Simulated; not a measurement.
# LiS2: from a guess to a relaxed structure

Aim: relax a trial structure of LiS2 and see where it ends.

Computed with an electronic-structure code (DFT PBE, scalar-relativistic, plane waves, PAW, unless a step's input says otherwise).

## 1. The structure to begin with

Symmetry: P4/mmm, No. 123, tetragonal system. The conventional cell has a = 4.090 Å, b = 4.090 Å, c = 16.000 Å, α = 90.00°, β = 90.00°, γ = 90.00°. Li (site symmetry 4mm) has 1 S at 0.84 Å as nearest neighbours. S (site symmetry mmm) has 4 S at 2.04 Å and 4 Li at 2.21 Å as nearest neighbours. 

Coordinates:

```
Li S
1.0
     4.08968    0.00000    0.00000
     0.00000    4.08968    0.00000
     0.00000    0.00000   16.00000
Li S
2 4
Direct
  0.00000 0.00000 0.55231
  0.00000 0.00000 0.44769
  0.00000 0.50000 0.50000
  0.50000 0.00000 0.50000
  0.50000 0.50000 0.50000
  0.00000 0.00000 0.50000
```

Recipe of the guess: random sheet by layer group and Wyckoff sites. Lengths come from tabulated atomic sizes and are only a guess.

Only a and b are periodic; c spans vacuum, so the box's volume, pressure and space group aren't properties of the sheet.

## 2. The guess as it stands, on a coarse mesh

input.yaml

```yaml
crystal:
  lattice:
    - [4.089681, 0.0, 0.0]
    - [0.0, 4.089681, 0.0]
    - [0.0, 0.0, 16.0]
  atoms:
    - { symbol: Li, position: [0.0, 0.0, 0.55231288] }
    - { symbol: Li, position: [0.0, 0.0, 0.44768712] }
    - { symbol: S, position: [0.0, 0.5, 0.5] }
    - { symbol: S, position: [0.5, 0.0, 0.5] }
    - { symbol: S, position: [0.5, 0.5, 0.5] }
    - { symbol: S, position: [0.0, 0.0, 0.5] }
  periodic: [true, true, false]
basis:
  ecutwfc: 420
kpoints:
  mp_grid: { grid: [4, 4, 1] }
hamiltonian:
  xc: pbe
scf:
  occupations: { method: gaussian, width: 0.1 }
  lower_state_search: "off"
output:
  forces: true
  stress: true
  eigenvalues: true
```

Started as:

```sh
$ dft run input.yaml --threads 1 --pin off --max-ram 2048MiB --backend cpu --events-out ev --progress --plain --runs-dir out
```

Output, shortened:

```text
Warning: crystal.periodic: the lattice vector that does not repeat stood 0.000° off the slab's normal, 16.000 Å along it as the deck builds it. The run solves the slab on a vector along the normal, 27.148 Å long, with every atom where it was (on the deck's vector they left 14.33 Å outside [...]
Warning: RAYON_NUM_THREADS=1 ignored (pool sized by the plan → 1); use --threads N
[...]
Pseudopotentials: kind: paw
Pseudopotential: Li, paw, valence charge 3, recommended cutoff 420 eV (normal), Li.paw
Pseudopotential: S, paw, valence charge 6, recommended cutoff 420 eV (normal), S.paw
Functional definition: PBE
[...]
Crystal: 6 atoms, lattice volume = 454.064 Å³
Basis set: ecut = 420 eV, 8867 PW (Γ), exchange–correlation on 60×60×384 points (8 copies of the dense FFT grid, shifted against one another)
[...]
SCF converged after 11 iterations
Free energy (F): -3929.940573 eV
[...]
E sigma→0 (E₀):  -3929.938989 eV
Entropy (-TS):   -0.003168 eV (-0.528 meV/atom)
Fermi energy:    -2.766897 eV
[...]
--- Forces (eV/Å), atoms counted from 1 ---
  atom   1  Li    -0.00000000     0.00000000   146.94688877
  atom   2  Li     0.00000000     0.00000000  -146.94688877
  atom   3  S      0.00000000    -0.00000000     0.00000000
  atom   4  S      0.00000000     0.00000000     0.00000000
  atom   5  S      0.00000000     0.00000000     0.00000000
  atom   6  S     -0.00000000     0.00000000     0.00000000
[...]
--- 2D stress c σ (N/m, compression-positive) ---
       31.417950       0.000000       0.000000
        0.000000      31.417950       0.000000
        0.000000       0.000000       0.000000
  P = ½ c Tr σ = 31.4179 N/m
--- Band table (eV; the first three rows and the last of 6) ---
[... band rows left out ...]
[...]
  ° read free of the cell's end (the report's vacuum.weakly_bound_levels)
```

Wall time 12 s (1 thread of Arm Neoverse V2, shared host); peak memory 0.52 GiB.

From the probe: largest force 146.95 eV/Å, gap on this mesh none (metal). A guess like this is first relaxed loosely on the coarse mesh.

## 3. A loose first relaxation

Changes to input.yaml since step 2:

```diff
@@ -26 +26,6 @@
   eigenvalues: true
+relax:
+  adjacent_minimum: "off"
+  f_tol: 0.04
+  max_steps: 70
+  cell: { stress_2d_tol: 0.16 }
```

Started as:

```sh
$ dft run input.yaml --threads 1 --pin off --max-ram 2048MiB --backend cpu --events-out ev --progress --plain --runs-dir out
```

Output:

```text
Warning: crystal.periodic: the lattice vector that does not repeat stood 0.000° off the slab's normal, 16.000 Å along it as the deck builds it. The run solves the slab on a vector along the normal, 27.148 Å long, with every atom where it was (on the deck's vector they left 14.33 Å outside them, and the widest stretch free of ions among them is 0.84 Å). A fractional position that the run reports is one of the run's cell, which starts as this one, and not of the deck's: it goes into a deck with that cell's vectors. The slab on that cell runs as it stands in a deck that lists each atom with its symbol and moment, types crystal.periodic and leaves out crystal.checkpoint, crystal.saddle_side, crystal.structure_sha256, crystal.space_group, crystal.setting, crystal.reduce_to_primitive, crystal.supercell, crystal.defects and each atom's wyckoff. Where those keys changed the vectors of the plane, lay the indices of each lattice_plane and lattice_line anew on these rows. Along the normal they count this vector already. An outside_sphere can name other atoms there (type this run's as sites). In the order of the run's atom list the slab is: crystal.lattice: [[4.089681, 0.0, 0.0], [0.0, 4.089681, 0.0], [0.0, 0.0, 27.14802432]]; position: [0.0, 0.0, 0.32551194060518657]; position: [0.0, 0.0, 0.26384954704505]; position: [0.0, 0.5, 0.2946807438251183]; position: [0.5, 0.0, 0.2946807438251183]; position: [0.5, 0.5, 0.2946807438251183]; position: [0.0, 0.0, 0.2946807438251183];
Warning: RAYON_NUM_THREADS=1 ignored (pool sized by the plan → 1); use --threads N
crystal.periodic: the lattice vector that does not repeat stood 0.000° off the slab's normal, 16.000 Å along it as the deck builds it. The run solves the slab on a vector along the normal, 27.148 Å long, with every atom where it was (on the deck's vector they left 14.33 Å outside them, and the widest stretch free of ions among them is 0.84 Å). A fractional position that the run reports is one of the run's cell, which starts as this one, and not of the deck's: it goes into a deck with that cell's vectors. The slab on that cell runs as it stands in a deck that lists each atom with its symbol and moment, types crystal.periodic and leaves out crystal.checkpoint, crystal.saddle_side, crystal.structure_sha256, crystal.space_group, crystal.setting, crystal.reduce_to_primitive, crystal.supercell, crystal.defects and each atom's wyckoff. Where those keys changed the vectors of the plane, lay the indices of each lattice_plane and lattice_line anew on these rows. Along the normal they count this vector already. An outside_sphere can name other atoms there (type this run's as sites). In the order of the run's atom list the slab is: crystal.lattice: [[4.089681, 0.0, 0.0], [0.0, 4.089681, 0.0], [0.0, 0.0, 27.14802432]]; position: [0.0, 0.0, 0.32551194060518657]; position: [0.0, 0.0, 0.26384954704505]; position: [0.0, 0.5, 0.2946807438251183]; position: [0.5, 0.0, 0.2946807438251183]; position: [0.5, 0.5, 0.2946807438251183]; position: [0.0, 0.0, 0.2946807438251183];
Engine: dft, aarch64-unknown-linux-gnu
[... 4 set-up lines as earlier in the session ...]
  parameter kappa = 0.804
  parameter beta = 0.06672455060314922
  exchange = pbe_x(kappa = kappa, mu = beta*pi^2/3)
  correlation = pbe_c(beta = beta)
Crystal: 6 atoms, lattice volume = 454.064 Å³
Basis set: ecut = 420 eV, 8867 PW (Γ), exchange–correlation on 60×60×384 points (8 copies of the dense FFT grid, shifted against one another)
Bands: 21, of which v1, the nominal top of the filled ones, is band 15 counted from 1 (14 counted from 0)
Symmetry: 16 space group operations
Space group: P4/mmm (ITA 123), of the structure as read, at distance tolerance 7.7e-5 Å
k-points: 6 of 16
Non-local potential: Li, projectors of the file, l = 0: 3, l = 1: 2, l = 2: 1
Non-local potential: S, projectors of the file, l = 0: 2, l = 1: 2, l = 2: 2
PAW form: soft (Blöchl's): semilocal exchange-correlation on the pseudo side does not see the compensation charge
PAW one-centre angular grid: Li, 110 points (default); XC on 64 Gauss nodes
PAW one-centre angular grid: S, 110 points (default); XC on 64 Gauss nodes
Initial density: superposition of atomic densities (neutral atoms: chi_scale 0, normalization atom), corrected by the library's trained network
Initial wavefunctions: pseudopotential atomic-orbital guess
Functional: x = pbe(κ = 0.804, μ = 0.2195149727645171), c = pbe(β = 0.06672455060314922)
SCF iter   1: F=—  HF=-14952.492554 eV  |F-HF|=—  |Δ(HF+E_count)|=         —  Δρ=1.22e0  dr2=1.62e4  ethr=1.77e-3  ⟨swp⟩=79.0  Hψ=6136  notcnv=1  defer=25
preconditioner: auto → Resta (q_TF=auto, 1.735 Å⁻¹)  ε∞=1.1  [insulator: Δε(μ)=7.986 eV  Ē_g=18.298 eV  σ=0.100 eV  W_gap=1.00  n_scr=42 (ndim 8)  ℏωp=4.3 eV  f_vac=0.466  D(μ)=0.00/eV (n_scr^D=0)  ε∞_Penn≈1.1  vacuum switching on, ρ_ref=2.4e-2 e/Å³]
SCF iter   2: F=—  HF=-5044.842192 eV  |F-HF|=—  |Δ(HF+E_count)|=    9.91e3  Δρ=3.68e-1  dr2=1.51e3  ethr=1.77e-3  ⟨swp⟩=32.5  Hψ=3305  notcnv=1  defer=26
preconditioner: auto → LDOS  [insulator: Δε(μ)=0.392 eV  Ē_g=19.577 eV  σ=0.100 eV  W_gap=0.77  n_scr=42 (ndim 8)  ℏωp=7.4 eV  f_vac=0.507  D(μ)=2.53/eV (n_scr^D=8)  ε∞_Penn≈1.1  β→1.0]
SCF iter   3: F=—  HF=-4003.427868 eV  |F-HF|=—  |Δ(HF+E_count)|=    1.04e3  Δρ=1.46e-1  dr2=1.87e2  ethr=1.77e-3  ⟨swp⟩=25.2  Hψ=2408  notcnv=0  defer=15
SCF iter   4: F=—  HF=-3931.407959 eV  |F-HF|=—  |Δ(HF+E_count)|=    7.20e1  Δρ=4.96e-2  dr2=1.19e1  ethr=1.77e-3  ⟨swp⟩=15.2  Hψ=1159  notcnv=0  defer=11
SCF iter   5: F=—  HF=-3929.988775 eV  |F-HF|=—  |Δ(HF+E_count)|=    1.42e0  Δρ=1.24e-2  dr2=6.06e-1  ethr=1.77e-3  ⟨swp⟩=12.5  Hψ=715  notcnv=0  defer=9
SCF iter   6: F=—  HF=-3929.991409 eV  |F-HF|=—  |Δ(HF+E_count)|=   2.63e-3  Δρ=5.95e-3  dr2=2.41e-1  ethr=1.77e-3  ⟨swp⟩=6.3  Hψ=391  notcnv=0  defer=5
SCF iter   7: F=—  HF=-3929.945191 eV  |F-HF|=—  |Δ(HF+E_count)|=   4.62e-2  Δρ=1.66e-3  dr2=2.41e-2  ethr=8.04e-4  ⟨swp⟩=5.5  Hψ=289  notcnv=0  defer=7
SCF iter   8: F=—  HF=-3929.940167 eV  |F-HF|=—  |Δ(HF+E_count)|=   5.02e-3  Δρ=2.80e-4  dr2=5.75e-4  ethr=8.04e-5  ⟨swp⟩=4.0  Hψ=342  notcnv=0  defer=6
SCF iter   9: F=—  HF=-3929.940203 eV  |F-HF|=—  |Δ(HF+E_count)|=   3.60e-5  Δρ=9.15e-5  dr2=7.80e-5  ethr=1.92e-6  ⟨swp⟩=3.7  Hψ=303  notcnv=0  defer=6
SCF iter  10: F=—  HF=-3929.940571 eV  |F-HF|=—  |Δ(HF+E_count)|=   3.68e-4  Δρ=1.21e-5  dr2=1.03e-6  ethr=2.60e-7  ⟨swp⟩=3.3  Hψ=263  notcnv=0  defer=6
SCF iter  11: F=—  HF=-3929.940573 eV  |F-HF|=—  |Δ(HF+E_count)|=   1.45e-6  Δρ=4.02e-6  dr2=1.63e-7  ethr=3.33e-10  ⟨swp⟩=40.2  Hψ=2392  notcnv=0
iter 12 did not close the SCF: its close was put off until two iterations running show no level that it waits for move by more than its bar (scf_convergence_deferred on its scf_iter line)
SCF iter  12: F=-3929.940573 eV  HF=-3929.940573 eV  |F-HF|=6.87e-9  |Δ(HF+E_count)|=   6.10e-9  Δρ=6.24e-7  dr2=2.89e-9  ethr=3.33e-10  ⟨swp⟩=9.5  Hψ=626  notcnv=0
SCF iter  13: F=-3929.940573 eV  HF=-3929.940573 eV  |F-HF|=1.56e-10  |Δ(HF+E_count)|=   7.91e-9  Δρ=1.54e-7  dr2=2.27e-10  ethr=9.63e-12  ⟨swp⟩=5.8  Hψ=542  notcnv=0
SCF 1 converged in 13 iterations: F = -3929.940573 eV  dr2 = 2.27e-10
relax step   1: F+E_penalty+E_count = -3929.94057262 eV  Δ(F+E_penalty+E_count) = +0.000e0 eV  max|allowed force component| = 1.469e2 eV/Å  Δτ_max = 0.0000 Å  P = +31.418 N/m  Ω = 454.064 Å³  fix = [c, alpha, beta]  reactions: c +0.000 N/m  (13 SCF iters, dr2 threshold 1.00e-7 eV, accepted)
Crystal: 6 atoms, lattice volume = 457.198 Å³
Basis set: ecut = 420 eV, 8939 PW (Γ), exchange–correlation on 60×60×384 points (8 copies of the dense FFT grid, shifted against one another)
Initial density: handed on by an earlier stage of this run
Initial wavefunctions: those handed on with the density
SCF iter   1: F=—  HF=-3966.432810 eV  |F-HF|=—  |Δ(HF+E_count)|=         —  Δρ=2.07e-2  dr2=2.38e0  ethr=3.10e-3  ⟨swp⟩=12.3  Hψ=962  notcnv=0
preconditioner: auto → LDOS  [metal: Δε(μ)=0.035 eV  Ē_g=9.605 eV  σ=0.100 eV  W_gap=0.19  n_scr=42 (ndim 8)  ℏωp=8.4 eV  f_vac=0.791  D(μ)=6.74/eV (n_scr^D=34)  β→1.0]
SCF iter   2: F=—  HF=-3966.329173 eV  |F-HF|=—  |Δ(HF+E_count)|=   1.04e-1  Δρ=1.07e-2  dr2=5.43e-1  ethr=3.10e-3  ⟨swp⟩=3.3  Hψ=333  notcnv=0  defer=7
SCF iter   3: F=—  HF=-3966.286049 eV  |F-HF|=—  |Δ(HF+E_count)|=   4.31e-2  Δρ=3.64e-3  dr2=1.02e-1  ethr=1.81e-3  ⟨swp⟩=3.5  Hψ=288  notcnv=0  defer=7
SCF iter   4: F=—  HF=-3966.285351 eV  |F-HF|=—  |Δ(HF+E_count)|=   6.99e-4  Δρ=8.97e-4  dr2=8.89e-3  ethr=3.40e-4  ⟨swp⟩=3.8  Hψ=306  notcnv=0  defer=7
SCF iter   5: F=—  HF=-3966.285026 eV  |F-HF|=—  |Δ(HF+E_count)|=   3.25e-4  Δρ=4.27e-4  dr2=2.48e-3  ethr=2.96e-5  ⟨swp⟩=2.5  Hψ=276  notcnv=0  defer=7
SCF iter   6: F=—  HF=-3966.284648 eV  |F-HF|=—  |Δ(HF+E_count)|=   3.78e-4  Δρ=1.94e-4  dr2=3.57e-4  ethr=8.27e-6  ⟨swp⟩=2.8  Hψ=225  notcnv=0  defer=7
SCF iter   7: F=—  HF=-3966.284941 eV  |F-HF|=—  |Δ(HF+E_count)|=   2.93e-4  Δρ=3.10e-5  dr2=5.40e-6  ethr=1.19e-6  ⟨swp⟩=2.7  Hψ=220  notcnv=0  defer=7
SCF iter   8: F=—  HF=-3966.284943 eV  |F-HF|=—  |Δ(HF+E_count)|=   2.35e-6  Δρ=9.42e-6  dr2=7.25e-7  ethr=1.80e-8  ⟨swp⟩=3.3  Hψ=293  notcnv=0  defer=7
SCF iter   9: F=-3966.284943 eV  HF=-3966.284943 eV  |F-HF|=7.02e-8  |Δ(HF+E_count)|=   2.75e-7  Δρ=3.23e-6  dr2=1.18e-7  ethr=2.00e-9  ⟨swp⟩=19.2  Hψ=943  notcnv=0
SCF 2 converged in 9 iterations: F = -3966.284943 eV  dr2 = 1.18e-7
relax step   2: F+E_penalty+E_count = -3966.28494348 eV  Δ(F+E_penalty+E_count) = -3.634e1 eV  max|allowed force component| = 6.092e1 eV/Å  Δτ_max = 0.1935 Å  P = +30.301 N/m  Ω = 457.198 Å³  energy of the carried Pulay correction = -8.691e-4 eV  fix = [c, alpha, beta]  reactions: c +0.000 N/m  (9 SCF iters, dr2 threshold 6.00e-7 eV, accepted)
Crystal: 6 atoms, lattice volume = 502.700 Å³
Basis set: ecut = 420 eV, 9795 PW (Γ), exchange–correlation on 60×60×384 points (8 copies of the dense FFT grid, shifted against one another)
SCF iter   1: F=—  HF=-3983.684728 eV  |F-HF|=—  |Δ(HF+E_count)|=         —  Δρ=1.65e-2  dr2=1.40e0  ethr=3.10e-3  ⟨swp⟩=10.2  Hψ=763  notcnv=0
preconditioner: auto → LDOS  [metal: Δε(μ)=0.065 eV  Ē_g=9.196 eV  σ=0.100 eV  W_gap=0.33  n_scr=42 (ndim 8)  ℏωp=8.2 eV  f_vac=0.800  D(μ)=8.87/eV (n_scr^D=50)  β→1.0]
SCF iter   2: F=—  HF=-3983.478667 eV  |F-HF|=—  |Δ(HF+E_count)|=   2.06e-1  Δρ=7.19e-3  dr2=3.42e-1  ethr=3.10e-3  ⟨swp⟩=2.8  Hψ=295  notcnv=0  defer=4
SCF iter   3: F=—  HF=-3983.424569 eV  |F-HF|=—  |Δ(HF+E_count)|=   5.41e-2  Δρ=3.12e-3  dr2=6.01e-2  ethr=1.14e-3  ⟨swp⟩=3.0  Hψ=234  notcnv=0  defer=4
SCF iter   4: F=—  HF=-3983.435501 eV  |F-HF|=—  |Δ(HF+E_count)|=   1.09e-2  Δρ=1.19e-3  dr2=1.92e-2  ethr=2.00e-4  ⟨swp⟩=3.2  Hψ=250  notcnv=0  defer=4
SCF iter   5: F=—  HF=-3983.433903 eV  |F-HF|=—  |Δ(HF+E_count)|=   1.60e-3  Δρ=4.10e-4  dr2=2.06e-3  ethr=6.41e-5  ⟨swp⟩=2.7  Hψ=260  notcnv=0  defer=4
SCF iter   6: F=—  HF=-3983.433788 eV  |F-HF|=—  |Δ(HF+E_count)|=   1.15e-4  Δρ=8.42e-5  dr2=1.02e-4  ethr=6.88e-6  ⟨swp⟩=3.3  Hψ=274  notcnv=0  defer=4
SCF iter   7: F=—  HF=-3983.434015 eV  |F-HF|=—  |Δ(HF+E_count)|=   2.27e-4  Δρ=3.74e-5  dr2=8.56e-6  ethr=3.40e-7  ⟨swp⟩=3.2  Hψ=288  notcnv=0  defer=4
SCF iter   8: F=—  HF=-3983.434016 eV  |F-HF|=—  |Δ(HF+E_count)|=   8.12e-7  Δρ=9.11e-6  dr2=1.15e-6  ethr=2.85e-8  ⟨swp⟩=3.0  Hψ=212  notcnv=0  defer=4
iter 9 did not close the SCF: its close was put off until two iterations running show no level that it waits for move by more than its bar (scf_convergence_deferred on its scf_iter line)
SCF iter   9: F=-3983.434017 eV  HF=-3983.434017 eV  |F-HF|=1.30e-7  |Δ(HF+E_count)|=   1.07e-6  Δρ=3.61e-6  dr2=8.55e-8  ethr=2.00e-9  ⟨swp⟩=17.8  Hψ=861  notcnv=0
SCF iter  10: F=-3983.434017 eV  HF=-3983.434017 eV  |F-HF|=7.47e-9  |Δ(HF+E_count)|=   1.45e-7  Δρ=9.26e-7  dr2=6.36e-9  ethr=2.85e-10  ⟨swp⟩=5.3  Hψ=574  notcnv=0
SCF 3 converged in 10 iterations: F = -3983.434017 eV  dr2 = 6.36e-9
relax step   3: F+E_penalty+E_count = -3983.43401679 eV  Δ(F+E_penalty+E_count) = -1.715e1 eV  max|allowed force component| = 4.904e1 eV/Å  Δτ_max = 0.1364 Å  P = +21.840 N/m  Ω = 502.700 Å³  energy of the carried Pulay correction = -1.285e-2 eV  fix = [c, alpha, beta]  reactions: c +0.000 N/m  (10 SCF iters, dr2 threshold 6.00e-7 eV, accepted)
Crystal: 6 atoms, lattice volume = 521.455 Å³
Basis set: ecut = 420 eV, 10251 PW (Γ), exchange–correlation on 60×60×384 points (8 copies of the dense FFT grid, shifted against one another)
SCF iter   1: F=—  HF=-3999.857857 eV  |F-HF|=—  |Δ(HF+E_count)|=         —  Δρ=1.46e-2  dr2=1.36e0  ethr=3.10e-3  ⟨swp⟩=7.3  Hψ=643  notcnv=0
preconditioner: auto → LDOS  [insulator: Δε(μ)=0.115 eV  Ē_g=8.551 eV  σ=0.100 eV  W_gap=0.56  n_scr=42 (ndim 8)  ℏωp=7.8 eV  f_vac=0.768  D(μ)=3.52/eV (n_scr^D=8)  ε∞_Penn≈1.8  β→1.0]
SCF iter   2: F=—  HF=-3999.719672 eV  |F-HF|=—  |Δ(HF+E_count)|=   1.38e-1  Δρ=5.95e-3  dr2=3.94e-1  ethr=3.10e-3  ⟨swp⟩=3.5  Hψ=356  notcnv=0  defer=7
SCF iter   3: F=—  HF=-3999.629681 eV  |F-HF|=—  |Δ(HF+E_count)|=   9.00e-2  Δρ=1.01e-3  dr2=2.99e-2  ethr=1.31e-3  ⟨swp⟩=3.0  Hψ=237  notcnv=0  defer=7
SCF iter   4: F=—  HF=-3999.625876 eV  |F-HF|=—  |Δ(HF+E_count)|=   3.81e-3  Δρ=3.76e-4  dr2=1.43e-3  ethr=9.96e-5  ⟨swp⟩=2.0  Hψ=246  notcnv=0  defer=8
SCF iter   5: F=—  HF=-3999.626284 eV  |F-HF|=—  |Δ(HF+E_count)|=   4.09e-4  Δρ=2.14e-4  dr2=1.33e-3  ethr=4.78e-6  ⟨swp⟩=3.7  Hψ=264  notcnv=0  defer=8
SCF iter   6: F=—  HF=-3999.626143 eV  |F-HF|=—  |Δ(HF+E_count)|=   1.41e-4  Δρ=7.61e-5  dr2=1.21e-4  ethr=4.43e-6  ⟨swp⟩=1.3  Hψ=120  notcnv=0  defer=8
SCF iter   7: F=—  HF=-3999.626299 eV  |F-HF|=—  |Δ(HF+E_count)|=   1.55e-4  Δρ=2.28e-5  dr2=5.12e-6  ethr=4.04e-7  ⟨swp⟩=2.8  Hψ=234  notcnv=0  defer=8
iter 8 did not close the SCF: its close was put off until two iterations running show no level that it waits for move by more than its bar (scf_convergence_deferred on its scf_iter line)
SCF iter   8: F=-3999.626300 eV  HF=-3999.626299 eV  |F-HF|=3.68e-7  |Δ(HF+E_count)|=   6.73e-7  Δρ=7.24e-6  dr2=5.82e-7  ethr=2.00e-9  ⟨swp⟩=14.7  Hψ=1032  notcnv=0
iter 9 did not close the SCF: its close was put off until two iterations running show no level that it waits for move by more than its bar (scf_convergence_deferred on its scf_iter line)
SCF iter   9: F=-3999.626300 eV  HF=-3999.626300 eV  |F-HF|=2.42e-7  |Δ(HF+E_count)|=   5.39e-7  Δρ=3.35e-6  dr2=4.60e-7  ethr=1.94e-9  ⟨swp⟩=5.2  Hψ=600  notcnv=0
SCF iter  10: F=-3999.626300 eV  HF=-3999.626300 eV  |F-HF|=1.59e-8  |Δ(HF+E_count)|=   1.49e-9  Δρ=1.07e-6  dr2=1.66e-8  ethr=1.53e-9  ⟨swp⟩=5.3  Hψ=562  notcnv=0
SCF 4 converged in 10 iterations: F = -3999.626300 eV  dr2 = 1.66e-8
relax step   4: F+E_penalty+E_count = -3999.62629977 eV  Δ(F+E_penalty+E_count) = -1.619e1 eV  max|allowed force component| = 2.877e1 eV/Å  Δτ_max = 0.1944 Å  P = +20.175 N/m  Ω = 521.455 Å³  energy of the carried Pulay correction = -1.746e-2 eV  fix = [c, alpha, beta]  reactions: c +0.000 N/m  (10 SCF iters, dr2 threshold 6.00e-7 eV, accepted)
Step failed. What follows is not a result of the run: it is the report of the last solve that finished, which converged after 10 SCF iterations.
Free energy (F): -3999.626300 eV
Harris-Foulkes:  -3999.626300 eV  (|F-HF|=1.59e-8)
Internal energy: -3999.600564 eV  (E = F + TS)
E sigma→0 (E₀):  -3999.613432 eV
Entropy (-TS):   -0.025735 eV (-4.289 meV/atom)
Fermi energy:    -2.136749 eV
--- Per-component energies (eV) ---
  E_band       = -476.455491
  E_kinetic    = 526.219308
  E_local      = -25633.677061  (includes V_loc(G=0)·N_el)
  E_nonlocal   = 58.857774
  E_hartree    = 12508.705395
  E_xc         = -425.876129
  E_vxc        = -398.393961  (∫ρ·V_xc dr)
  E_paw        = -2445.472365  (= ΣΔE_a)
  E_vpaw       = -46.856225  (= ΣTr[D̂ρ^β])
  E_aug_tail   = -0.000226  (compensation charges beyond the density's cutoff)
  E_ewald      = 11411.642739
  E_smearing   = -0.025735  (= −TS)
  E_closure    = -0.000000  (closes the sum)
  Σ components = -3999.626300   (vs F -3999.626300, Δ=0.00e0)
--- Forces (eV/Å), atoms counted from 1 ---
  atom   1  Li    -0.00000000     0.00000000    28.76829180
  atom   2  Li     0.00000000     0.00000000   -28.76829180
  atom   3  S      0.00000000     0.00000000     0.00000000
  atom   4  S      0.00000000    -0.00000000     0.00000000
  atom   5  S      0.00000000     0.00000000     0.00000000
  atom   6  S      0.00000000     0.00000000     0.00000000
  max |Σ_I F_I| component: 3.55e-15 eV/Å
--- 2D stress c σ (N/m, compression-positive) ---
       20.069814       0.000000       0.000000
        0.000000      20.069814       0.000000
        0.000000       0.000000       0.000000
  P = ½ c Tr σ = 20.0698 N/m
--- Band table (eV; the first three rows and the last of 6) ---
  k-point 0: bands = ["-51.7243", "-51.6569", "-22.0739", "-16.4939", "-16.2649", "-13.7240", "-13.7240", "-9.8210", "-9.7815", "-9.5610", "-9.5610", "-5.6609", "-4.8884", "-2.4411", "-2.0992", "-1.5310", "-1.4666", "-1.4666", "-0.9397", "-0.1723", "0.1749"]
  k-point 1: bands = ["-51.7243", "-51.6569", "-21.6472", "-18.3048", "-15.9497", "-13.3736", "-12.6023", "-10.9589", "-10.4733", "-9.4562", "-6.7081", "-6.0858", "-4.8138", "-2.6153", "-2.0582", "-1.5627", "-1.1918", "-1.0274", "0.2752", "0.2844", "0.2986"]
  k-point 2: bands = ["-51.7242", "-51.6569", "-20.5288", "-20.1969", "-14.8360", "-14.5139", "-12.7216", "-11.5735", "-8.5406", "-8.1837", "-6.8590", "-6.3587", "-4.0324", "-3.7860", "-2.0387", "-1.9934", "-0.8230", "-0.4626", "-0.4391", "-0.2657", "0.7233"]
  k-point 5: bands = ["-51.7241", "-51.6568", "-18.9360", "-18.7943", "-18.7943", "-18.0847", "-7.4505", "-7.4505", "-6.6165", "-6.6165", "-6.3713", "-6.2292", "-6.1901", "-5.8201", "-3.7651", "-3.2543", "-3.2543", "-2.9410", "0.2595", "0.9196", "0.9196"]
  the weakly bound empty levels are not read free of the cell's end (walk_step)
End of that report.
Error: this geometry's ions and any external_charges that add to its thickness leave 10.46 Å inside the cut of a slab, less than keeps its energies, forces and levels apart from the length of the vector that does not repeat. The run stands on 27.1 Å: of a walk, start a new run from the last geometry that it wrote, on the cell written with it and without its state (checkpoint.read): that run sets the vector longer where half of it is under 11.4 Å longer than that thickness; else type it 30.1 Å high, and each fraction along it times the written length over the new; of a band, list its images (neb.initial_path)
```

Run time: 32 s. Hardware: 1 thread of Arm Neoverse V2, shared host; peak memory 0.52 GiB.

The program stopped on an error.

[end of part 1 of 4]
